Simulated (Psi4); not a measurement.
**HF/def2-SVP run of CH5FOSi (SMILES CO[SiH2]F)**

Aim: the energy change on altering one bond length of CH5FOSi at HF/def2-SVP, from 2 runs. 

The results are computed with Psi4 1.11.

10 further runs of the same task are left out: 9 that didn't finish, 1 set aside as unsound or not needed. Runs told in other sessions of the task aren't counted.

## Step 1: The system as given

The species is CH5FOSi (9 atoms), meant as a singlet with charge 0. As SMILES, `CO[SiH2]F`. The coordinates come from a PBE0-D4/def2-TZVP relaxation. This is one conformer, not always the lowest.

Bond lengths: C1–O2 1.412 Å, O2–Si3 1.623 Å, Si3–F4 1.598 Å, C1–H5 1.094 Å, C1–H6 1.091 Å, C1–H7 1.096 Å, Si3–H8 1.474 Å, Si3–H9 1.483 Å. Some angles: C1–O2–Si3 125.2°, O2–Si3–F4 111.1°, O2–C1–H5 110.6°, O2–C1–H6 108.3°, O2–C1–H7 111.7°, O2–Si3–H8 106.8°, O2–Si3–H9 110.6°, F4–Si3–H8 108.2°, F4–Si3–H9 105.9°, H5–C1–H6 108.8°.

## Step 2: The energy at HF/def2-SVP

ch5fosi.in

```
memory 2200 MB

molecule geom {
  C
  O 1 1.411971
  Si 2 1.622544 1 125.16231
  F 3 1.59753 2 111.11274 1 -70.13521
  H 1 1.093506 2 110.64255 3 82.54198
  H 1 1.090769 5 108.82825 2 -118.84614
  H 1 1.096019 6 108.59726 5 118.27041
  H 3 1.47444 4 108.18408 2 116.98007
  H 3 1.483344 8 114.16085 2 122.64748
  symmetry c1
}

set {
  basis         def2-SVP
  puream        true
  e_convergence 1e-09
  d_convergence 1e-08
  scf_type      pk
}

energy_value, wavefunction = energy('hf', return_wfn=True)
oeprop(wavefunction, 'WIBERG_LOWDIN_INDICES', 'MAYER_INDICES', 'MULLIKEN_CHARGES')
```

Command:

```sh
$ psi4 ch5fosi.in ch5fosi.out -n 1
```

ch5fosi.out:

```text
[...]
  Running in c1 symmetry.
[...]
  Nuclear repulsion =  182.271963020441149
[...]
  Multiplicity = 1
[...]
  Nalpha       = 21
  Nbeta        = 21
[...]
    Number of basis functions: 85
[...]
   @RHF iter   1:  -503.75594176540693   -8.19062e-01   5.06898e-03 ADIIS/DIIS
[...]
   @RHF iter  11:  -503.84394583423341   -2.95586e-12   3.67752e-09 DIIS
[...]
    Orbital Energies [Eh]
    ---------------------
    Doubly Occupied:
       1A    -68.821067     2A    -26.273151     3A    -20.558963
       4A    -11.299069     5A     -6.183187     6A     -4.295638
       7A     -4.294292     8A     -4.293146     9A     -1.557286
      10A     -1.353346    11A     -0.938414    12A     -0.767392
      13A     -0.687998    14A     -0.673881    15A     -0.670863
      16A     -0.636116    17A     -0.631714    18A     -0.573510
      19A     -0.505985    20A     -0.479898    21A     -0.466179
[...]
  @RHF Final Energy:  -503.84394583423341
   => Energetics <=
    Nuclear Repulsion Energy =            182.2719630204411487
    One-Electron Energy =               -1060.3096312738789493
    Two-Electron Energy =                 374.1937224192043914
    Total Energy =                       -503.8439458342334092
[...]
 Multipole Moments:
 ------------------------------------------------------------------------------------
     Multipole            Electronic (a.u.)      Nuclear  (a.u.)        Total (a.u.)
 ------------------------------------------------------------------------------------
 L = 1.  Multiply by 2.5417464519 to convert [e a0] to [Debye]
 Dipole X            :         -3.1582377            3.6635458            0.5053081
 Dipole Y            :         -2.6895153            2.7726126            0.0830973
 Dipole Z            :          3.7427598           -4.2751384           -0.5323786
 Magnitude           :                                                    0.7386937
[...]
  Mulliken Charges: (a.u.)
   Center  Symbol    Alpha    Beta     Spin     Total
       1     C     2.87260  2.87260  0.00000  0.25479
       2     O     4.34901  4.34901  0.00000 -0.69802
       3    SI     6.40879  6.40879  0.00000  1.18242
       4     F     4.73678  4.73678  0.00000 -0.47357
       5     H     0.48087  0.48087  0.00000  0.03827
       6     H     0.47896  0.47896  0.00000  0.04208
       7     H     0.48873  0.48873  0.00000  0.02253
       8     H     0.58710  0.58710  0.00000 -0.17421
       9     H     0.59714  0.59714  0.00000 -0.19429
   Total alpha = 21.00000, Total beta = 21.00000, Total charge =  0.00000
[...]
```

It took 2.9 s on 1 thread of Intel Xeon Platinum 8375C at 2.90GHz (Ice Lake), shared host; peak memory 0.28 GiB.

## Step 3: The distorted shape: energy and gradient at HF/def2-SVP

calc.py

```python
import psi4

psi4.set_memory(2200000000)
psi4.set_num_threads(1)
psi4.core.set_output_file('psi4.out', False)

m = psi4.geometry("""
0 1
C
O 1 1.411971
Si 2 2.1093 1 125.1623
F 3 1.59753 2 111.11275 1 -70.13521
H 1 1.093506 2 110.64255 3 82.54197
H 1 1.090769 5 108.82825 2 -118.84614
H 1 1.096019 6 108.59726 5 118.27041
H 3 1.47444 4 108.18408 2 116.98007
H 3 1.483344 8 114.16085 4 -117.64722
units angstrom
symmetry c1
no_reorient
no_com
""")

psi4.set_options({
    'reference': 'rhf',
    'puream': True,
    'e_convergence': 1e-09,
    'd_convergence': 1e-08,
    'scf_type': 'pk',
})

e, wfn = psi4.gradient("scf/def2-SVP", return_wfn=True)
psi4.oeprop(wfn, "MAYER_INDICES", "QUADRUPOLE", "WIBERG_LOWDIN_INDICES")
print('gradient / Eh bohr^-1')
print(e.np.round(6))
print(f'energy = {wfn.energy():.10f} Eh')
```

Command:

```sh
$ python calc.py
```

psi4.out:

```text
[...]
  Running in c1 symmetry.
[...]
  Nuclear repulsion =  166.625837490586690
[...]
  Multiplicity = 1
[...]
  Nalpha       = 21
  Nbeta        = 21
[...]
    Number of basis functions: 85
[...]
   @RHF iter   1:  -503.65067051397386   -1.20781e+00   5.66247e-03 DIIS/ADIIS
[...]
   @RHF iter  12:  -503.76788165658576   -8.75389e-12   5.74022e-09 DIIS
[...]
    Orbital Energies [Eh]
    ---------------------
    Doubly Occupied:
       1A    -68.875711     2A    -26.302702     3A    -20.527010
       4A    -11.265893     5A     -6.231603     6A     -4.343947
       7A     -4.341678     8A     -4.341543     9A     -1.584030
      10A     -1.260242    11A     -0.879342    12A     -0.786455
      13A     -0.693318    14A     -0.687090    15A     -0.651946
      16A     -0.599159    17A     -0.594692    18A     -0.560136
      19A     -0.516866    20A     -0.420886    21A     -0.416536
[...]
  @RHF Final Energy:  -503.76788165658576
   => Energetics <=
    Nuclear Repulsion Energy =            166.6258374905866901
    One-Electron Energy =               -1029.0258697961628513
    Two-Electron Energy =                 358.6321506489903754
    Total Energy =                       -503.7678816565857574
[...]
  -Total Gradient:
     Atom            X                  Y                   Z
    ------   -----------------  -----------------  -----------------
       1        0.001732841081     0.011111927549    -0.023802140359
       2       -0.001024951234     0.081655675831    -0.052065048546
       3       -0.005511199345    -0.071755311253     0.056331422079
       4        0.001573949943    -0.005458718475     0.003483247170
       5       -0.000711278599     0.000033024523     0.002958321299
       6       -0.000246098910    -0.000266314900    -0.000033706118
       7        0.000484527096    -0.001732503277     0.003460187657
       8        0.000617515475    -0.004131961540     0.008231636593
       9        0.003084694495    -0.009455818456     0.001436080232
[...]
 Multipole Moments:
 ------------------------------------------------------------------------------------
     Multipole            Electronic (a.u.)      Nuclear  (a.u.)        Total (a.u.)
 ------------------------------------------------------------------------------------
 L = 1.  Multiply by 2.5417464519 to convert [e a0] to [Debye]
 Dipole X            :         -3.1094452            3.6635458            0.5541006
 Dipole Y            :         -3.9124580            3.3119781           -0.6004799
 Dipole Z            :          4.8036589           -4.6550872            0.1485717
 Magnitude           :                                                    0.8304680
 L = 2.  Multiply by 1.3450342976 to convert [e a0^2] to [Debye ang]
 Quadrupole XX       :        -86.1331384           61.9207010          -24.2124374
 Quadrupole XY       :        -54.6188403           52.7247400           -1.8941003
[...]
```

On the terminal:

```text
gradient / Eh bohr^-1
[[ 1.7330e-03  1.1112e-02 -2.3802e-02]
 [-1.0250e-03  8.1656e-02 -5.2065e-02]
 [-5.5110e-03 -7.1755e-02  5.6331e-02]
 [ 1.5740e-03 -5.4590e-03  3.4830e-03]
 [-7.1100e-04  3.3000e-05  2.9580e-03]
 [-2.4600e-04 -2.6600e-04 -3.4000e-05]
 [ 4.8500e-04 -1.7330e-03  3.4600e-03]
 [ 6.1800e-04 -4.1320e-03  8.2320e-03]
 [ 3.0850e-03 -9.4560e-03  1.4360e-03]]
energy = -503.7678816566 Eh
```

Run time: 4.8 s. Hardware: 1 thread of Intel Xeon Platinum 8375C at 2.90GHz (Ice Lake), shared host; peak memory 0.28 GiB.

## Step 4: Outcome

At HF/def2-SVP:

```
                                                          quantity          value
                                         first shape: total energy  -503.84395 Eh
                                        first shape: dipole moment         1.88 D
                                          first shape: HOMO energy      -12.69 eV
                                          first shape: LUMO energy        4.67 eV
                                        first shape: HOMO–LUMO gap       17.36 eV
                                     distorted shape: total energy  -503.76788 Eh
                                    distorted shape: dipole moment         2.11 D
                                      distorted shape: HOMO energy      -11.33 eV
                                      distorted shape: LUMO energy        3.31 eV
                                    distorted shape: HOMO–LUMO gap       14.64 eV
                         distorted shape: largest force on an atom     4.980 eV/Å
energy change with the O2–Si3 bond stretched from 1.623 to 2.109 Å       2.070 eV
```

With the O2–Si3 bond stretched from 1.623 to 2.109 Å the energy rises by 2.07 eV (48 kcal/mol). The first shape isn't relaxed at this level, so the change isn't measured from a minimum. 
